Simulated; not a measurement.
# A two-dimensional sheet of TiO₂ of the 1T type: a line through a two-coordinate scan, part 2 of 2

Aim: follow the energy of a two-dimensional sheet of TiO₂ of the 1T type (3 atoms in the cell) along one coordinate, lattice constant a of the sheet (both vectors scaled alike), with the other held at thickness: height of O2 above O3, all heights scaled alike = 2.022 Å.

DFT PBE+D3(BJ), scalar-relativistic, plane waves, PAW.

### Step 7. The run at (3.076 Å, 2.022 Å)

input.yaml reads:

```yaml
crystal:
  lattice:
    - [3.076, 0.0, 0.0]
    - [-1.538, 2.663894142, 0.0]
    - [0.0, 0.0, 32.0]
  atoms:
    - { symbol: Ti, position: [0.0, 0.0, 0.5] }
    - { symbol: O, position: [0.3333333333, 0.6666666667, 0.53159375] }
    - { symbol: O, position: [0.6666666667, 0.3333333333, 0.46840625] }
  periodic: [true, true, false]
basis:
  ecutwfc: 420
kpoints:
  mp_grid: { grid: [9, 9, 1] }
hamiltonian:
  xc: pbe
  pseudopotentials: { kind: paw, paw: { folder: soft_1 } }
  dispersion: d3bj
scf:
  occupations: { method: gaussian, width: 0.02 }
output:
  forces: true
  stress: true
  eigenvalues: true
```

The run is started by

```sh
> dft run input.yaml --threads 1 --pin off --max-ram 3072MiB --backend cpu --events-out ev --progress --plain --runs-dir out
```

What it wrote:

```text
Warning: RAYON_NUM_THREADS=1 ignored (pool sized by the plan → 1); use --threads N
Engine: dft, x86_64-unknown-linux-gnu
Pseudopotentials: kind: paw
Pseudopotential: Ti, paw, valence charge 12, recommended cutoff 420 eV (normal), <dir>
Pseudopotential: O, paw, valence charge 6, recommended cutoff 420 eV (normal), <dir>
Functional definition: PBE
  parameter kappa = 0.804
  parameter beta = 0.06672455060314922
  exchange = pbe_x(kappa = kappa, mu = beta*pi^2/3)
  correlation = pbe_c(beta = beta)
Crystal: 3 atoms, lattice volume = 262.212 Å³
Basis set: ecut = 420 eV, 5111 PW (Γ), exchange–correlation on 48×48×432 points (8 copies of the dense FFT grid, shifted against one another)
Bands: 16, of which v1, the nominal top of the filled ones, is band 12 counted from 1 (11 counted from 0)
Symmetry: 12 space group operations
Space group: P-3m1 (ITA 164), of the structure as read, at distance tolerance 6.4e-5 Å
k-points: 12 of 81
Non-local potential: Ti, projectors of the file, l = 0: 3, l = 1: 2, l = 2: 3, l = 3: 1
Non-local potential: O, projectors of the file, l = 0: 2, l = 1: 2, l = 2: 1
PAW form: soft (Blöchl's): semilocal exchange-correlation on the pseudo side does not see the compensation charge
PAW one-centre angular grid: Ti, 590 points (default); XC on 64 Gauss nodes
PAW one-centre angular grid: O, 110 points (default); XC on 64 Gauss nodes
Initial density: superposition of atomic densities (neutral atoms: chi_scale 0, normalization atom)
Initial wavefunctions: pseudopotential atomic-orbital guess
Functional: x = pbe(κ = 0.804, μ = 0.2195149727645171), c = pbe(β = 0.06672455060314922)
SCF iter   1: F=—  HF=-3643.127504 eV  |F-HF|=—  |Δ(HF+E_count)|=         —  Δρ=8.28e-2  dr2=2.00e1  ethr=3.10e-3  ⟨swp⟩=11.7  Hψ=1573  notcnv=0
preconditioner: auto → Resta (q_TF=auto, 1.832 Å⁻¹)  ε∞=1.5  [insulator: Δε(μ)=6.280 eV  Ē_g=12.729 eV  σ=0.020 eV  W_gap=1.00  n_scr=18 (ndim 8)  ℏωp=9.2 eV  f_vac=0.818  D(μ)=0.00/eV (n_scr^D=0)  ε∞_Penn≈1.5  vacuum switching on, ρ_ref=1.2e-2 e/Å³]
SCF iter   2: F=—  HF=-3645.616695 eV  |F-HF|=—  |Δ(HF+E_count)|=    2.49e0  Δρ=1.97e-1  dr2=1.22e2  ethr=3.10e-3  ⟨swp⟩=5.3  Hψ=785  notcnv=0  recentre
preconditioner: auto → LDOS  [metal: Δε(μ)=0.006 eV  Ē_g=7.270 eV  σ=0.020 eV  W_gap=0.17  n_scr=18 (ndim 8)  ℏωp=9.2 eV  f_vac=0.829  D(μ)=17.14/eV (n_scr^D=184)  β→1.0]
SCF iter   3: F=—  HF=-3640.004988 eV  |F-HF|=—  |Δ(HF+E_count)|=    5.61e0  Δρ=4.76e-2  dr2=7.20e0  ethr=3.10e-3  ⟨swp⟩=5.0  Hψ=713  notcnv=0  defer=2
SCF iter   4: F=—  HF=-3638.573246 eV  |F-HF|=—  |Δ(HF+E_count)|=    1.43e0  Δρ=1.12e-2  dr2=4.33e-1  ethr=3.10e-3  ⟨swp⟩=3.3  Hψ=526  notcnv=0  defer=2
SCF iter   5: F=—  HF=-3638.515794 eV  |F-HF|=—  |Δ(HF+E_count)|=   5.75e-2  Δρ=4.14e-3  dr2=5.52e-2  ethr=1.81e-3  ⟨swp⟩=3.0  Hψ=364  notcnv=0
SCF iter   6: F=—  HF=-3638.509830 eV  |F-HF|=—  |Δ(HF+E_count)|=   5.96e-3  Δρ=7.75e-4  dr2=1.87e-3  ethr=2.30e-4  ⟨swp⟩=3.3  Hψ=445  notcnv=0
SCF iter   7: F=—  HF=-3638.509649 eV  |F-HF|=—  |Δ(HF+E_count)|=   1.81e-4  Δρ=5.27e-4  dr2=1.03e-3  ethr=7.77e-6  ⟨swp⟩=4.4  Hψ=519  notcnv=0  defer=1
SCF iter   8: F=—  HF=-3638.509487 eV  |F-HF|=—  |Δ(HF+E_count)|=   1.61e-4  Δρ=2.55e-4  dr2=2.37e-4  ethr=4.30e-6  ⟨swp⟩=2.4  Hψ=275  notcnv=0  defer=1
SCF iter   9: F=—  HF=-3638.509451 eV  |F-HF|=—  |Δ(HF+E_count)|=   3.67e-5  Δρ=8.11e-5  dr2=2.35e-5  ethr=9.89e-7  ⟨swp⟩=2.7  Hψ=318  notcnv=0
SCF iter  10: F=—  HF=-3638.509553 eV  |F-HF|=—  |Δ(HF+E_count)|=   1.02e-4  Δρ=8.29e-6  dr2=1.78e-7  ethr=4.17e-10  ⟨swp⟩=10.2  Hψ=1595  notcnv=0
SCF iter  11: F=-3638.509553 eV  HF=-3638.509553 eV  |F-HF|=4.55e-12  |Δ(HF+E_count)|=   2.26e-8  Δρ=7.16e-7  dr2=9.13e-10  ethr=4.17e-10  ⟨swp⟩=5.6  Hψ=799  notcnv=0
SCF 1 converged in 11 iterations: F = -3638.509553 eV  dr2 = 9.13e-10
SCF converged after 11 iterations
Free energy (F): -3638.509553 eV
Harris-Foulkes:  -3638.509553 eV  (|F-HF|=4.55e-12)
Internal energy: -3638.509553 eV  (E = F + TS)
E sigma→0 (E₀):  -3638.509553 eV
Fermi energy:    -7.179366 eV
--- Per-component energies (eV) ---
  E_band       = -599.400675
  E_kinetic    = 608.613006
  E_local      = -46253.276774  (includes V_loc(G=0)·N_el)
  E_nonlocal   = 160.342822
  E_hartree    = 22732.789168
  E_xc         = -258.505647
  E_vxc        = -326.933358  (∫ρ·V_xc dr)
  E_paw        = -1363.140095  (= ΣΔE_a)
  E_vpaw       = -253.724516  (= ΣTr[D̂ρ^β])
  E_aug_tail   = 0.001414  (compensation charges beyond the density's cutoff)
  E_ewald      = 20735.042349
  E_disp       = -0.375796  (pairwise vdW)
  E_smearing   = -0.000000  (= −TS)
  E_closure    = 0.000000  (closes the sum)
  Σ components = -3638.509553   (vs F -3638.509553, Δ=0.00e0)
--- Forces (eV/Å), atoms counted from 1 ---
  atom   1  Ti    -0.00000000    -0.00000000     0.00000000
  atom   2  O      0.00000000    -0.00000000    -1.39773215
  atom   3  O      0.00000000     0.00000000     1.39773215
  max |Σ_I F_I| component: 2.10e-30 eV/Å
--- 2D stress c σ (N/m, compression-positive) ---
       -9.005180       0.000000       0.000000
        0.000000      -9.005180       0.000000
        0.000000       0.000000       0.000000
  P = ½ c Tr σ = -9.0052 N/m
--- Band table (eV; the first three rows and the last of 12) ---
  k-point 0: bands = ["-65.0106", "-41.2437", "-41.0185", "-41.0185", "-25.3964", "-23.9609", "-11.6855", "-11.5728", "-11.5728", "-8.8690", "-8.5629", "-8.5629", "-5.9491", "-5.9491", "-4.5281", "-2.3209"]
  k-point 1: bands = ["-65.0051", "-41.2337", "-41.0671", "-41.0279", "-25.2712", "-24.0167", "-11.6522", "-11.5332", "-11.4673", "-9.1103", "-8.7922", "-8.6588", "-5.8181", "-5.7104", "-4.5613", "-2.6449"]
  k-point 2: bands = ["-64.9911", "-41.2113", "-41.1850", "-41.0518", "-24.9567", "-24.1482", "-11.7424", "-11.2097", "-11.1881", "-10.0644", "-9.2090", "-8.4098", "-5.6633", "-5.2972", "-4.6869", "-3.0970"]
  k-point 11: bands = ["-64.9574", "-41.2916", "-41.2916", "-41.1458", "-24.3063", "-24.3063", "-11.5391", "-11.5391", "-10.9566", "-9.6972", "-9.6972", "-9.4341", "-5.7431", "-4.8536", "-4.8536", "-2.8581"]
```

Run time: 2.7 s. Hardware: 1 thread of Intel Xeon 6975P-C (Granite Rapids), shared host; peak memory 0.5 GiB.

Read from this run: gap on the mesh 2.46 eV; ionisation potential 8.41 eV; electron affinity 5.95 eV.

### Step 8. Point (3.126 Å, 2.022 Å)

Edit input.yaml of step 7 so:

```diff
@@ -2,4 +2,4 @@
   lattice:
-    - [3.076, 0.0, 0.0]
-    - [-1.538, 2.663894142, 0.0]
+    - [3.126, 0.0, 0.0]
+    - [-1.563, 2.7071954122, 0.0]
     - [0.0, 0.0, 32.0]
```

The run is started by

```sh
> dft run input.yaml --threads 1 --pin off --max-ram 3072MiB --backend cpu --events-out ev --progress --plain --runs-dir out
```

What it wrote:

```text
[... 37 lines left out ...]
SCF 1 converged in 11 iterations: F = -3638.335003 eV  dr2 = 5.37e-8
SCF converged after 11 iterations
Free energy (F): -3638.335003 eV
Harris-Foulkes:  -3638.335003 eV  (|F-HF|=5.00e-8)
Internal energy: -3638.335003 eV  (E = F + TS)
E sigma→0 (E₀):  -3638.335003 eV
Fermi energy:    -7.190433 eV
--- Per-component energies (eV) ---
  E_band       = -598.390061
  E_kinetic    = 606.450395
  E_local      = -44852.386870  (includes V_loc(G=0)·N_el)
  E_nonlocal   = 160.028740
  E_hartree    = 22033.352523
  E_xc         = -257.926206
  E_vxc        = -326.135239  (∫ρ·V_xc dr)
  E_paw        = -1362.685086  (= ΣΔE_a)
  E_vpaw       = -253.061325  (= ΣTr[D̂ρ^β])
  E_aug_tail   = 0.001400  (compensation charges beyond the density's cutoff)
  E_ewald      = 20035.193141
  E_disp       = -0.363040  (pairwise vdW)
  E_smearing   = -0.000000  (= −TS)
  E_closure    = 0.000000  (closes the sum)
  Σ components = -3638.335003   (vs F -3638.335003, Δ=0.00e0)
--- Forces (eV/Å), atoms counted from 1 ---
  atom   1  Ti     0.00000000     0.00000000     0.00000000
  atom   2  O     -0.00000000    -0.00000000    -1.62916074
  atom   3  O      0.00000000     0.00000000     1.62916074
  max |Σ_I F_I| component: 1.85e-17 eV/Å
--- 2D stress c σ (N/m, compression-positive) ---
      -11.717469      -0.000000      -0.000000
        0.000000     -11.717469       0.000000
        0.000000       0.000000       0.000000
  P = ½ c Tr σ = -11.7175 N/m
--- Band table (eV; the first three rows and the last of 12) ---
  k-point 0: bands = ["-65.1122", "-41.3361", "-41.1242", "-41.1242", "-25.2297", "-23.8682", "-11.4957", "-11.4511", "-11.4511", "-8.7723", "-8.5389", "-8.5389", "-6.0289", "-6.0289", "-4.6784", "-2.5393"]
  k-point 1: bands = ["-65.1078", "-41.3279", "-41.1647", "-41.1321", "-25.1156", "-23.9186", "-11.5152", "-11.3571", "-11.3503", "-9.0575", "-8.7578", "-8.5831", "-5.8984", "-5.8051", "-4.7108", "-2.8506"]
  k-point 2: bands = ["-65.0966", "-41.3083", "-41.2647", "-41.1522", "-24.8269", "-24.0388", "-11.5869", "-11.1008", "-11.0540", "-9.9470", "-9.1615", "-8.3522", "-5.7386", "-5.4192", "-4.8421", "-3.3055"]
  k-point 11: bands = ["-65.0696", "-41.3527", "-41.3527", "-41.2567", "-24.2062", "-24.2062", "-11.3904", "-11.3904", "-10.8743", "-9.5832", "-9.5832", "-9.3614", "-5.8630", "-4.9929", "-4.9929", "-3.1275"]
```

Wall time 2.4 s (1 thread of Intel Xeon 6975P-C (Granite Rapids), shared host); peak memory 0.51 GiB.

Read from this run: gap on the mesh 2.32 eV; ionisation potential 8.35 eV; electron affinity 6.03 eV.

### Step 9. The line in numbers

This closing draws on all 2 parts.

| lattice constant a of the sheet (both vectors scaled alike) (Å) | step | energy (meV/atom) | slope (meV/atom per Å) | band gap on the k-mesh (eV) |
| --- | --- | --- | --- | --- |
| 2.828 | 3 | 82 | −1423 | 3.07 |
| 2.878 | 4 | 27 | −803 | 3.03 |
| 2.927 | – | 1.1 | −267 | 2.90 |
| 2.977 | 5 | 0 | 214 | 2.75 |
| 3.026 | 6 | 21 | 629 | 2.60 |
| 3.076 | 7 | 62 | 998 | 2.46 |
| 3.126 | 8 | 120 | 1320 | 2.32 |

Energies count from the lowest point of the line. Rows without a step come from runs not printed here or follow by symmetry. Slopes come from the forces (and the stress, where the cell changes), not from differences of energies.

Along the line the energy is lowest at 2.977 Å. Energies and slopes round the minimum, fitted together, put the minimum at 2.9540 Å, with a curvature of about 9600 meV/atom per Å². The highest point computed, at 3.126 Å, lies 120 meV/atom above the lowest. This is one cut through a surface in two coordinates; the map's lowest point lies off it.

The gaps are Kohn-Sham values of a semilocal functional, not quasiparticle or optical gaps. Such gaps usually fall short of the measured ones.
